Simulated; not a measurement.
# RbSr: a trial structure relaxed

Aim: relax a trial structure of RbSr and see where it ends.

Program: an electronic-structure code. Level of theory: DFT PBE, scalar-relativistic, plane waves, PAW. These are calculated values, not measurements.

1 further run of the same task is left out (it didn't finish).

### Step 1. Starting point

Symmetry: Fm-3m, No. 225, cubic system. Conventional cell: a = 6.616 Å, b = 6.616 Å, c = 6.616 Å, α = 90.00°, β = 90.00°, γ = 90.00°. Around Rb (site symmetry m-3m) lie 6 Sr at 3.31 Å. Around Sr (site symmetry m-3m) lie 6 Rb at 3.31 Å.

Structure file:

```xyz
2
Lattice="0.0000 3.3082 3.3082 3.3082 0.0000 3.3082 3.3082 3.3082 0.0000" Properties=species:S:1:pos:R:3 pbc="T T T"
Rb    3.3082    3.3082    3.3082
Sr    0.0000    0.0000    0.0000
```

Recipe of the guess: species swapped into a database cell of SnSb (Fm-3m, No. 225), with Sr on the Sn sites and Rb on the Sb sites. Lengths come from tabulated atomic sizes and are only a guess.

### Step 2. A first look at the guess

input.yaml

```yaml
crystal:
  lattice:
    - [0.0, 3.30817516, 3.30817516]
    - [3.30817516, 0.0, 3.30817516]
    - [3.30817516, 3.30817516, 0.0]
  atoms:
    - { symbol: Rb, position: [0.5, 0.5, 0.5] }
    - { symbol: Sr, position: [0.0, 0.0, 0.0] }
basis:
  ecutwfc: 420
kpoints:
  mp_grid: { grid: [4, 4, 4] }
hamiltonian:
  xc: pbe
scf:
  occupations: { method: gaussian, width: 0.1 }
  lower_state_search: "off"
output:
  forces: true
  stress: true
  eigenvalues: true
```

Run with:

```console
> dft run input.yaml --threads 1 --pin off --max-ram 2560MiB --backend cpu --events-out ev --progress --plain --runs-dir out
```

The log of the run, cut to the lines that bear on the results:

```text
[...]
SCF converged after 6 iterations
Free energy (F): -6809.347016 eV
[...]
E sigma→0 (E₀):  -6809.342420 eV
Entropy (-TS):   -0.009192 eV (-4.596 meV/atom)
Fermi energy:    7.928187 eV
[...]
--- Forces (eV/Å), atoms counted from 1 ---
  atom   1  Rb    -0.00000000     0.00000000     0.00000000
  atom   2  Sr    -0.00000000     0.00000000    -0.00000000
[...]
--- Stress (GPa, compression-positive) ---
       10.044466       0.000000       0.000000
        0.000000      10.044466      -0.000000
        0.000000       0.000000      10.044466
  P = ⅓ Tr σ = 10.0445 GPa (100.445 kbar)
--- Band table (eV; the first three rows and the last of 8) ---
  k-point 0: bands = ["-28.5778", "-20.4117", "-10.6201", "-10.6201", "-10.6201", "-4.5172", "-4.5172", "-4.5172", "4.8593", "8.5619", "8.5619", "8.5619", "9.1530", "9.1530"]
[...]
```

Wall time 0.86 s (1 thread of Arm Neoverse V1, shared host); peak memory 0.28 GiB.

Read-out: pressure 10.0 GPa, largest force 0.00 eV/Å, gap on this mesh none (metal). A cheap, loose relaxation comes first.

### Step 3. Coarse relaxation

Changes to input.yaml since step 2:

```diff
@@ -21 +21,6 @@
   eigenvalues: true
+relax:
+  adjacent_minimum: "off"
+  f_tol: 0.04
+  max_steps: 70
+  cell: { stress_tol: 0.4 }
```

Run with:

```console
> dft run input.yaml --threads 1 --pin off --max-ram 2560MiB --backend cpu --events-out ev --progress --plain --runs-dir out
```

The log of the run:

```text
Warning: RAYON_NUM_THREADS=1 ignored (pool sized by the plan → 1); use --threads N
Engine: dft, aarch64-unknown-linux-gnu
Pseudopotentials: kind: paw
Pseudopotential: Rb, paw, valence charge 9, recommended cutoff 420 eV (normal), Rb.paw
Pseudopotential: Sr, paw, valence charge 10, recommended cutoff 420 eV (normal), Sr.paw
Functional definition: PBE
  parameter kappa = 0.804
  parameter beta = 0.06672455060314922
  exchange = pbe_x(kappa = kappa, mu = beta*pi^2/3)
  correlation = pbe_c(beta = beta)
Crystal: 2 atoms, lattice volume = 72.409 Å³
Basis set: ecut = 420 eV, 1411 PW (Γ), exchange–correlation on 64×64×64 points (8 copies of the dense FFT grid, shifted against one another)
Bands: 14, of which v1, the nominal top of the filled ones, is band 10 counted from 1 (9 counted from 0)
Symmetry: 48 space group operations
Space group: Fm-3m (ITA 225), of the structure as read, at distance tolerance 4.2e-5 Å
k-points: 8 of 64
Non-local potential: Rb, projectors of the file, l = 0: 3, l = 1: 2, l = 2: 2
Non-local potential: Sr, projectors of the file, l = 0: 3, l = 1: 2, l = 2: 2
PAW form: soft (Blöchl's): semilocal exchange-correlation on the pseudo side does not see the compensation charge
PAW one-centre angular grid: Rb, 110 points (default); XC on 64 Gauss nodes
PAW one-centre angular grid: Sr, 110 points (default); XC on 64 Gauss nodes
Initial density: superposition of atomic densities (neutral atoms: chi_scale 0, normalization atom), corrected by the library's trained network
Initial wavefunctions: pseudopotential atomic-orbital guess
Functional: x = pbe(κ = 0.804, μ = 0.2195149727645171), c = pbe(β = 0.06672455060314922)
SCF iter   1: F=—  HF=-6809.347749 eV  |F-HF|=—  |Δ(HF+E_count)|=         —  Δρ=2.70e-3  dr2=8.23e-3  ethr=1.77e-3  ⟨swp⟩=9.6  Hψ=808  notcnv=0
preconditioner: auto → none  [insulator: Δε(μ)=0.108 eV  Ē_g=10.724 eV  σ=0.100 eV  W_gap=0.54  n_scr=14 (ndim 8)  ℏωp=13.1 eV  f_vac=0.000  D(μ)=1.81/eV (n_scr^D=14)  ε∞_Penn≈2.5]
SCF iter   2: F=—  HF=-6809.346555 eV  |F-HF|=—  |Δ(HF+E_count)|=   1.19e-3  Δρ=1.05e-3  dr2=7.77e-4  ethr=4.33e-5  ⟨swp⟩=2.2  Hψ=233  notcnv=0  defer=1
SCF iter   3: F=—  HF=-6809.346941 eV  |F-HF|=—  |Δ(HF+E_count)|=   3.86e-4  Δρ=3.64e-4  dr2=7.35e-5  ethr=4.09e-6  ⟨swp⟩=2.8  Hψ=168  notcnv=0  defer=1
SCF iter   4: F=—  HF=-6809.347015 eV  |F-HF|=—  |Δ(HF+E_count)|=   7.36e-5  Δρ=5.13e-5  dr2=1.89e-6  ethr=3.87e-7  ⟨swp⟩=2.9  Hψ=178  notcnv=0  defer=1
iter 5 did not close the SCF: its close was put off for the readings that it lacked (scf_convergence_deferred on its scf_iter line)
SCF iter   5: F=-6809.347016 eV  HF=-6809.347016 eV  |F-HF|=6.36e-8  |Δ(HF+E_count)|=   5.77e-7  Δρ=1.20e-5  dr2=6.37e-8  ethr=9.97e-9  ⟨swp⟩=2.0  Hψ=188  notcnv=0  defer=1
SCF iter   6: F=-6809.347016 eV  HF=-6809.347016 eV  |F-HF|=3.20e-10  |Δ(HF+E_count)|=   7.34e-8  Δρ=1.25e-6  dr2=1.06e-9  ethr=3.35e-10  ⟨swp⟩=5.1  Hψ=626  notcnv=0
SCF 1 converged in 6 iterations: F = -6809.347016 eV  dr2 = 1.06e-9
relax step   1: F+E_penalty+E_count = -6809.34701571 eV  Δ(F+E_penalty+E_count) = +0.000e0 eV  max|allowed force component| = 9.614e-30 eV/Å  Δτ_max = 0.0000 Å  P = +10.044 GPa  Ω = 72.409 Å³  (6 SCF iters, dr2 threshold 1.00e-7 eV, accepted)
Crystal: 2 atoms, lattice volume = 83.524 Å³
Basis set: ecut = 420 eV, 1639 PW (Γ), exchange–correlation on 64×64×64 points (8 copies of the dense FFT grid, shifted against one another)
Initial density: handed on by an earlier stage of this run
Initial wavefunctions: those handed on with the density
iter 1 solved again at ethr=1.18e-4 eV; its pass at ethr=3.10e-3 eV (dr2=2.24e-2 eV) is discarded
SCF iter   1: F=—  HF=-6809.895632 eV  |F-HF|=—  |Δ(HF+E_count)|=         —  Δρ=3.33e-3  dr2=2.32e-2  ethr=1.18e-4  ⟨swp⟩=1.0  Hψ=799  notcnv=0
preconditioner: auto → none  [insulator: Δε(μ)=0.205 eV  Ē_g=2.577 eV  σ=0.100 eV  W_gap=0.84  n_scr=14 (ndim 8)  ℏωp=7.0 eV  f_vac=0.000  D(μ)=1.28/eV (n_scr^D=8)  ε∞_Penn≈8.5]
SCF iter   2: F=—  HF=-6809.885880 eV  |F-HF|=—  |Δ(HF+E_count)|=   9.75e-3  Δρ=1.19e-3  dr2=1.99e-3  ethr=1.18e-4  ⟨swp⟩=2.0  Hψ=147  notcnv=0
SCF iter   3: F=—  HF=-6809.885377 eV  |F-HF|=—  |Δ(HF+E_count)|=   5.04e-4  Δρ=3.69e-4  dr2=1.51e-4  ethr=1.05e-5  ⟨swp⟩=2.1  Hψ=156  notcnv=0
SCF iter   4: F=—  HF=-6809.885369 eV  |F-HF|=—  |Δ(HF+E_count)|=   7.57e-6  Δρ=4.30e-5  dr2=1.42e-6  ethr=7.92e-7  ⟨swp⟩=1.5  Hψ=139  notcnv=0
SCF iter   5: F=-6809.885369 eV  HF=-6809.885369 eV  |F-HF|=1.48e-8  |Δ(HF+E_count)|=   2.42e-7  Δρ=1.35e-5  dr2=7.11e-8  ethr=1.05e-9  ⟨swp⟩=8.2  Hψ=658  notcnv=0
SCF 2 converged in 5 iterations: F = -6809.885369 eV  dr2 = 7.11e-8
relax step   2: F+E_penalty+E_count = -6809.88536920 eV  Δ(F+E_penalty+E_count) = -5.384e-1 eV  max|allowed force component| = 3.392e-29 eV/Å  Δτ_max = 0.0000 Å  P = +5.836 GPa  Ω = 83.524 Å³  energy of the carried Pulay correction = -2.071e-4 eV  (5 SCF iters, dr2 threshold 2.00e-7 eV, accepted)
Crystal: 2 atoms, lattice volume = 95.721 Å³
Basis set: ecut = 420 eV, 1893 PW (Γ), exchange–correlation on 64×64×64 points (8 copies of the dense FFT grid, shifted against one another)
iter 1 solved again at ethr=7.83e-5 eV; its pass at ethr=3.10e-3 eV (dr2=1.49e-2 eV) is discarded
SCF iter   1: F=—  HF=-6810.231337 eV  |F-HF|=—  |Δ(HF+E_count)|=         —  Δρ=2.55e-3  dr2=1.54e-2  ethr=7.83e-5  ⟨swp⟩=1.1  Hψ=794  notcnv=0
preconditioner: auto → none  [insulator: Δε(μ)=0.233 eV  Ē_g=2.492 eV  σ=0.100 eV  W_gap=0.52  n_scr=14 (ndim 8)  ℏωp=6.6 eV  f_vac=0.000  D(μ)=3.12/eV (n_scr^D=14)  ε∞_Penn≈8.0]
SCF iter   2: F=—  HF=-6810.224620 eV  |F-HF|=—  |Δ(HF+E_count)|=   6.72e-3  Δρ=8.93e-4  dr2=1.24e-3  ethr=7.83e-5  ⟨swp⟩=2.0  Hψ=149  notcnv=0
SCF iter   3: F=—  HF=-6810.224283 eV  |F-HF|=—  |Δ(HF+E_count)|=   3.36e-4  Δρ=2.75e-4  dr2=9.30e-5  ethr=6.50e-6  ⟨swp⟩=2.4  Hψ=155  notcnv=0
SCF iter   4: F=—  HF=-6810.224291 eV  |F-HF|=—  |Δ(HF+E_count)|=   7.29e-6  Δρ=3.07e-5  dr2=8.02e-7  ethr=4.89e-7  ⟨swp⟩=2.4  Hψ=175  notcnv=0
SCF iter   5: F=-6810.224291 eV  HF=-6810.224291 eV  |F-HF|=1.47e-8  |Δ(HF+E_count)|=   2.75e-7  Δρ=8.33e-6  dr2=3.71e-8  ethr=1.05e-9  ⟨swp⟩=7.6  Hψ=619  notcnv=0
SCF 3 converged in 5 iterations: F = -6810.224291 eV  dr2 = 3.71e-8
relax step   3: F+E_penalty+E_count = -6810.22429083 eV  Δ(F+E_penalty+E_count) = -3.389e-1 eV  max|allowed force component| = 4.812e-29 eV/Å  Δτ_max = 0.0000 Å  P = +3.340 GPa  Ω = 95.721 Å³  energy of the carried Pulay correction = -4.033e-4 eV  (5 SCF iters, dr2 threshold 2.00e-7 eV, accepted)
Crystal: 2 atoms, lattice volume = 109.052 Å³
Basis set: ecut = 420 eV, 2109 PW (Γ), exchange–correlation on 64×64×64 points (8 copies of the dense FFT grid, shifted against one another)
iter 1 solved again at ethr=5.62e-5 eV; its pass at ethr=3.10e-3 eV (dr2=1.07e-2 eV) is discarded
SCF iter   1: F=—  HF=-6810.437228 eV  |F-HF|=—  |Δ(HF+E_count)|=         —  Δρ=2.02e-3  dr2=1.09e-2  ethr=5.62e-5  ⟨swp⟩=1.5  Hψ=778  notcnv=0
preconditioner: auto → none  [insulator: Δε(μ)=0.214 eV  Ē_g=2.391 eV  σ=0.100 eV  W_gap=0.51  n_scr=14 (ndim 8)  ℏωp=6.2 eV  f_vac=0.000  D(μ)=3.14/eV (n_scr^D=14)  ε∞_Penn≈7.6]
SCF iter   2: F=—  HF=-6810.433154 eV  |F-HF|=—  |Δ(HF+E_count)|=   4.07e-3  Δρ=7.94e-4  dr2=1.13e-3  ethr=5.62e-5  ⟨swp⟩=2.0  Hψ=148  notcnv=0
SCF iter   3: F=—  HF=-6810.433034 eV  |F-HF|=—  |Δ(HF+E_count)|=   1.19e-4  Δρ=2.21e-4  dr2=8.02e-5  ethr=5.95e-6  ⟨swp⟩=2.0  Hψ=135  notcnv=0
SCF iter   4: F=—  HF=-6810.433050 eV  |F-HF|=—  |Δ(HF+E_count)|=   1.53e-5  Δρ=2.78e-5  dr2=1.07e-6  ethr=4.22e-7  ⟨swp⟩=2.4  Hψ=149  notcnv=0
SCF iter   5: F=-6810.433051 eV  HF=-6810.433051 eV  |F-HF|=7.08e-9  |Δ(HF+E_count)|=   9.32e-7  Δρ=5.24e-6  dr2=3.20e-8  ethr=1.05e-9  ⟨swp⟩=7.6  Hψ=611  notcnv=0
SCF 4 converged in 5 iterations: F = -6810.433051 eV  dr2 = 3.20e-8
relax step   4: F+E_penalty+E_count = -6810.43305066 eV  Δ(F+E_penalty+E_count) = -2.088e-1 eV  max|allowed force component| = 6.574e-30 eV/Å  Δτ_max = 0.0000 Å  P = +1.861 GPa  Ω = 109.052 Å³  energy of the carried Pulay correction = -5.881e-4 eV  (5 SCF iters, dr2 threshold 2.00e-7 eV, accepted)
Crystal: 2 atoms, lattice volume = 123.566 Å³
Basis set: ecut = 420 eV, 2421 PW (Γ), exchange–correlation on 64×64×64 points (8 copies of the dense FFT grid, shifted against one another)
iter 1 solved again at ethr=5.87e-5 eV; its pass at ethr=3.10e-3 eV (dr2=1.12e-2 eV) is discarded
SCF iter   1: F=—  HF=-6810.566535 eV  |F-HF|=—  |Δ(HF+E_count)|=         —  Δρ=1.97e-3  dr2=1.13e-2  ethr=5.87e-5  ⟨swp⟩=1.5  Hψ=772  notcnv=0
preconditioner: auto → none  [insulator: Δε(μ)=0.155 eV  Ē_g=2.260 eV  σ=0.100 eV  W_gap=0.71  n_scr=14 (ndim 8)  ℏωp=5.8 eV  f_vac=0.000  D(μ)=2.80/eV (n_scr^D=14)  ε∞_Penn≈7.6]
SCF iter   2: F=—  HF=-6810.565547 eV  |F-HF|=—  |Δ(HF+E_count)|=   9.89e-4  Δρ=9.41e-4  dr2=2.16e-3  ethr=5.87e-5  ⟨swp⟩=2.2  Hψ=162  notcnv=0
SCF iter   3: F=—  HF=-6810.566017 eV  |F-HF|=—  |Δ(HF+E_count)|=   4.70e-4  Δρ=1.83e-4  dr2=7.44e-5  ethr=1.14e-5  ⟨swp⟩=2.0  Hψ=122  notcnv=0
SCF iter   4: F=—  HF=-6810.566038 eV  |F-HF|=—  |Δ(HF+E_count)|=   2.13e-5  Δρ=2.76e-5  dr2=1.05e-6  ethr=3.92e-7  ⟨swp⟩=2.8  Hψ=165  notcnv=0
SCF iter   5: F=-6810.566039 eV  HF=-6810.566039 eV  |F-HF|=1.60e-8  |Δ(HF+E_count)|=   7.04e-7  Δρ=5.47e-6  dr2=4.15e-8  ethr=1.05e-9  ⟨swp⟩=6.9  Hψ=602  notcnv=0
SCF 5 converged in 5 iterations: F = -6810.566039 eV  dr2 = 4.15e-8
relax step   5: F+E_penalty+E_count = -6810.56603862 eV  Δ(F+E_penalty+E_count) = -1.330e-1 eV  max|allowed force component| = 9.581e-30 eV/Å  Δτ_max = 0.0000 Å  P = +1.094 GPa  Ω = 123.566 Å³  energy of the carried Pulay correction = -7.616e-4 eV  (5 SCF iters, dr2 threshold 2.00e-7 eV, accepted)
Crystal: 2 atoms, lattice volume = 139.734 Å³
Basis set: ecut = 420 eV, 2733 PW (Γ), exchange–correlation on 64×64×64 points (8 copies of the dense FFT grid, shifted against one another)
iter 1 solved again at ethr=2.02e-5 eV; its pass at ethr=3.10e-3 eV (dr2=3.84e-3 eV) is discarded
SCF iter   1: F=—  HF=-6810.634865 eV  |F-HF|=—  |Δ(HF+E_count)|=         —  Δρ=1.08e-3  dr2=3.88e-3  ethr=2.02e-5  ⟨swp⟩=1.9  Hψ=773  notcnv=0
preconditioner: auto → none  [insulator: Δε(μ)=0.143 eV  Ē_g=2.203 eV  σ=0.100 eV  W_gap=0.52  n_scr=14 (ndim 8)  ℏωp=5.4 eV  f_vac=0.000  D(μ)=3.22/eV (n_scr^D=14)  ε∞_Penn≈7.1]
SCF iter   2: F=—  HF=-6810.634168 eV  |F-HF|=—  |Δ(HF+E_count)|=   6.97e-4  Δρ=5.08e-4  dr2=5.94e-4  ethr=2.02e-5  ⟨swp⟩=2.0  Hψ=144  notcnv=0
SCF iter   3: F=—  HF=-6810.634296 eV  |F-HF|=—  |Δ(HF+E_count)|=   1.28e-4  Δρ=1.17e-4  dr2=3.14e-5  ethr=3.13e-6  ⟨swp⟩=2.0  Hψ=122  notcnv=0
SCF iter   4: F=—  HF=-6810.634329 eV  |F-HF|=—  |Δ(HF+E_count)|=   3.31e-5  Δρ=1.38e-5  dr2=3.28e-7  ethr=1.65e-7  ⟨swp⟩=2.0  Hψ=133  notcnv=0
SCF iter   5: F=-6810.634329 eV  HF=-6810.634329 eV  |F-HF|=5.00e-11  |Δ(HF+E_count)|=   3.65e-7  Δρ=1.46e-6  dr2=3.48e-9  ethr=1.05e-9  ⟨swp⟩=6.9  Hψ=620  notcnv=0
SCF 6 converged in 5 iterations: F = -6810.634329 eV  dr2 = 3.48e-9
relax step   6: F+E_penalty+E_count = -6810.63432933 eV  Δ(F+E_penalty+E_count) = -6.829e-2 eV  max|allowed force component| = 3.846e-30 eV/Å  Δτ_max = 0.0000 Å  P = +0.308 GPa  Ω = 139.734 Å³  energy of the carried Pulay correction = -9.283e-4 eV  (5 SCF iters, dr2 threshold 2.00e-7 eV, accepted)
Crystal: 2 atoms, lattice volume = 147.279 Å³
Basis set: ecut = 420 eV, 2891 PW (Γ), exchange–correlation on 64×64×64 points (8 copies of the dense FFT grid, shifted against one another)
iter 1 solved again at ethr=2.61e-6 eV; its pass at ethr=3.10e-3 eV (dr2=4.96e-4 eV) is discarded
SCF iter   1: F=—  HF=-6810.641749 eV  |F-HF|=—  |Δ(HF+E_count)|=         —  Δρ=4.28e-4  dr2=5.18e-4  ethr=2.61e-6  ⟨swp⟩=2.2  Hψ=812  notcnv=0
preconditioner: auto → none  [insulator: Δε(μ)=0.158 eV  Ē_g=2.169 eV  σ=0.100 eV  W_gap=0.59  n_scr=14 (ndim 8)  ℏωp=5.3 eV  f_vac=0.000  D(μ)=3.21/eV (n_scr^D=14)  ε∞_Penn≈7.0]
SCF iter   2: F=—  HF=-6810.641716 eV  |F-HF|=—  |Δ(HF+E_count)|=   3.25e-5  Δρ=2.16e-4  dr2=9.03e-5  ethr=2.61e-6  ⟨swp⟩=2.2  Hψ=153  notcnv=0
SCF iter   3: F=—  HF=-6810.641781 eV  |F-HF|=—  |Δ(HF+E_count)|=   6.46e-5  Δρ=4.78e-5  dr2=4.79e-6  ethr=4.75e-7  ⟨swp⟩=2.0  Hψ=123  notcnv=0
SCF iter   4: F=—  HF=-6810.641801 eV  |F-HF|=—  |Δ(HF+E_count)|=   2.02e-5  Δρ=4.77e-6  dr2=4.38e-8  ethr=2.52e-8  ⟨swp⟩=2.0  Hψ=125  notcnv=0
SCF iter   5: F=—  HF=-6810.641800 eV  |F-HF|=—  |Δ(HF+E_count)|=   1.22e-6  Δρ=4.43e-7  dr2=1.55e-10  ethr=6.74e-12  ⟨swp⟩=4.4  Hψ=548  notcnv=0
SCF iter   6: F=-6810.641800 eV  HF=-6810.641800 eV  |F-HF|=3.64e-12  |Δ(HF+E_count)|=  2.82e-10  Δρ=1.02e-7  dr2=1.16e-11  ethr=1.00e-12  ⟨swp⟩=1.6  Hψ=353  notcnv=0
SCF 7 converged in 6 iterations: F = -6810.641800 eV  dr2 = 1.16e-11
relax step   7: F+E_penalty+E_count = -6810.64179988 eV  Δ(F+E_penalty+E_count) = -7.471e-3 eV  max|allowed force component| = 1.229e-29 eV/Å  Δτ_max = 0.0000 Å  P = +0.015 GPa  Ω = 147.279 Å³  energy of the carried Pulay correction = -9.981e-4 eV  (6 SCF iters, accepted)
Basis set: ecut = 420 eV, 2891 PW (Γ), exchange–correlation on 80×80×80 points (8 copies of the dense FFT grid, shifted against one another)
Initial wavefunctions: pseudopotential atomic-orbital guess (no wavefunctions were taken with the density)
iter 1 solved again at ethr=1.74e-6 eV; its pass at ethr=3.10e-3 eV (dr2=3.31e-4 eV) is discarded
SCF iter   1: F=—  HF=-6810.665529 eV  |F-HF|=—  |Δ(HF+E_count)|=         —  Δρ=9.02e-4  dr2=3.09e-4  ethr=1.74e-6  ⟨swp⟩=3.4  Hψ=1151  notcnv=0
preconditioner: auto → none  [insulator: Δε(μ)=0.159 eV  Ē_g=2.161 eV  σ=0.100 eV  W_gap=0.59  n_scr=14 (ndim 8)  ℏωp=5.3 eV  f_vac=0.000  D(μ)=3.22/eV (n_scr^D=14)  ε∞_Penn≈7.0]
SCF iter   2: F=—  HF=-6810.665591 eV  |F-HF|=—  |Δ(HF+E_count)|=   6.24e-5  Δρ=4.01e-4  dr2=4.15e-5  ethr=1.63e-6  ⟨swp⟩=2.0  Hψ=152  notcnv=0
SCF iter   3: F=—  HF=-6810.665635 eV  |F-HF|=—  |Δ(HF+E_count)|=   4.35e-5  Δρ=6.95e-5  dr2=1.20e-6  ethr=2.18e-7  ⟨swp⟩=2.8  Hψ=184  notcnv=0
SCF iter   4: F=—  HF=-6810.665647 eV  |F-HF|=—  |Δ(HF+E_count)|=   1.21e-5  Δρ=6.65e-6  dr2=1.69e-8  ethr=6.33e-9  ⟨swp⟩=2.0  Hψ=187  notcnv=0
SCF iter   5: F=-6810.665647 eV  HF=-6810.665647 eV  |F-HF|=2.55e-11  |Δ(HF+E_count)|=   2.64e-8  Δρ=7.16e-7  dr2=5.39e-10  ethr=6.74e-12  ⟨swp⟩=7.9  Hψ=639  notcnv=0
SCF 8 converged in 5 iterations: F = -6810.665647 eV  dr2 = 5.39e-10
relax step   8: F+E_penalty+E_count = -6810.66564687 eV  Δ(F+E_penalty+E_count) = -2.385e-2 eV  max|allowed force component| = 1.438e-29 eV/Å  Δτ_max = 0.0000 Å  P = +0.259 GPa  Ω = 147.279 Å³  stress off target by 2.59e-1 GPa  SCF on the basis re-selected at this cell (its energy is not comparable with the rows above)  (5 SCF iters)
basis re-selected at this cell: Δ(F+E_penalty+E_count) = -2.385e-2 eV, ΔP = +0.243 GPa vs the last step (what re-selecting the basis moved, of the pressure what is left beyond the Pulay correction that the steps carried, after the strain that the cell walked since its last selection, with what the two solves' SCF thresholds leave and, on support functions, any second-order correction that the steps lacked; it is no measure of the basis error at this ecutwfc). The dense FFT grid was sized anew with the basis: this SCF ran on 40×40×40 points, the steps before it on 32×32×32, so part of this shift can come from that change (see relax.cell in the input reference). This SCF's stress stands 2.59e-1 GPa from its target on what of the cell is left free (relax.cell.stress_tol is 4.00e-1 GPa) and its largest allowed force component is 1.44e-29 eV/Å (relax.f_tol is 4.00e-2 eV/Å): within both
SCF converged after 5 iterations
Free energy (F): -6810.665647 eV
Harris-Foulkes:  -6810.665647 eV  (|F-HF|=2.55e-11)
Internal energy: -6810.649557 eV  (E = F + TS)
E sigma→0 (E₀):  -6810.657602 eV
Entropy (-TS):   -0.016090 eV (-8.045 meV/atom)
Fermi energy:    3.057462 eV
--- Per-component energies (eV) ---
  E_band       = -270.829208
  E_kinetic    = 430.529883
  E_local      = -1541.925063  (includes V_loc(G=0)·N_el)
  E_nonlocal   = 377.140328
  E_hartree    = 417.231713
  E_xc         = -299.618434
  E_vxc        = -293.257715  (∫ρ·V_xc dr)
  E_paw        = -5312.808899  (= ΣΔE_a)
  E_vpaw       = -77.780506  (= ΣTr[D̂ρ^β])
  E_aug_tail   = -0.000002  (compensation charges beyond the density's cutoff)
  E_ewald      = -881.199083
  E_smearing   = -0.016090  (= −TS)
  E_closure    = 0.000000  (closes the sum)
  Σ components = -6810.665647   (vs F -6810.665647, Δ=0.00e0)
--- Forces (eV/Å), atoms counted from 1 ---
  atom   1  Rb     0.00000000    -0.00000000    -0.00000000
  atom   2  Sr    -0.00000000     0.00000000    -0.00000000
  max |Σ_I F_I| component: 2.80e-29 eV/Å
--- Stress (GPa, compression-positive) ---
        0.258966       0.000000      -0.000000
       -0.000000       0.258966       0.000000
        0.000000       0.000000       0.258966
  P = ⅓ Tr σ = 0.2590 GPa (2.590 kbar)
--- Band table (eV; the first three rows and the last of 8) ---
  k-point 0: bands = ["-34.6410", "-25.4450", "-16.5858", "-16.5858", "-16.5858", "-9.5557", "-9.5557", "-9.5557", "0.3169", "3.9831", "3.9831", "3.9831", "4.2628", "4.2628"]
  k-point 1: bands = ["-34.6410", "-25.4448", "-16.5872", "-16.5860", "-16.5860", "-9.5677", "-9.5586", "-9.5586", "0.8164", "3.5078", "4.2317", "4.2317", "4.4457", "4.4457"]
  k-point 2: bands = ["-34.6410", "-25.4447", "-16.5887", "-16.5862", "-16.5862", "-9.5796", "-9.5616", "-9.5616", "1.9645", "2.3540", "4.4216", "4.4216", "4.8491", "5.2065"]
  k-point 7: bands = ["-34.6410", "-25.4445", "-16.5885", "-16.5885", "-16.5869", "-9.5682", "-9.5682", "-9.5666", "2.6638", "3.1099", "3.1099", "3.2134", "4.8370", "5.2955"]
--- Relaxed structure (7 steps of the walk, 7 accepted, 1 SCFs on fresh bases) ---
  F+E_penalty+E_count = -6810.66564687 eV   max|allowed force component| = 1.438e-29 eV/Å   (the final SCF, on the basis selected at the relaxed cell)
  cell:  # Å, volume = 147.2789 Å³
    - [-1.624241785739986e-33, 4.191506973932857, 4.191506973932857]
    - [4.191506973932857, -6.37840984304298e-35, 4.191506973932857]
    - [4.191506973932857, 4.191506973932857, -1.7133188460611425e-33]
  atoms:
    - { symbol: Rb, position: [0.5, 0.5, 0.5] }
    - { symbol: Sr, position: [2.4257204390202733e-36, -1.455432263444705e-35, -2.4257204390885546e-35] }
```

Wall time 6.8 s (1 thread of Arm Neoverse V1, shared host); peak memory 0.33 GiB.

Step by step:

```csv
step,E - E(step 1) (eV/cell),largest force component (eV/Å),pressure (GPa),volume (Å³)
1,0.0000,0.0000,10.04,72.41
2,-0.5384,0.0000,5.84,83.52
3,-0.8773,0.0000,3.34,95.72
4,-1.0860,0.0000,1.86,109.05
5,-1.2190,0.0000,1.09,123.57
6,-1.2873,0.0000,0.31,139.73
7,-1.2948,0.0000,0.02,147.28
8,-1.3186,0.0000,0.26,147.28
```

Step 1 is the start. Step 8 repeats the geometry before it on a plane-wave basis chosen anew for that cell, so its energy need not be comparable with the rows above.

Lengths and angles in the start's conventional setting:

|  | before | after | change |
| --- | --- | --- | --- |
| a (Å) | 6.616 | 8.383 | +26.7 % |
| b (Å) | 6.616 | 8.383 | +26.7 % |
| c (Å) | 6.616 | 8.383 | +26.7 % |
| volume (Å³/atom) | 36.20 | 73.64 | +103.4 % |
| shortest distance (Å) | 3.308 | 4.192 | +26.7 % |
| space group (0.01 Å) | Fm-3m | Fm-3m | same |

The run keeps the 48 symmetry operations of the start, so it could not have lowered the symmetry.

(Continued in part 2 of 2.)
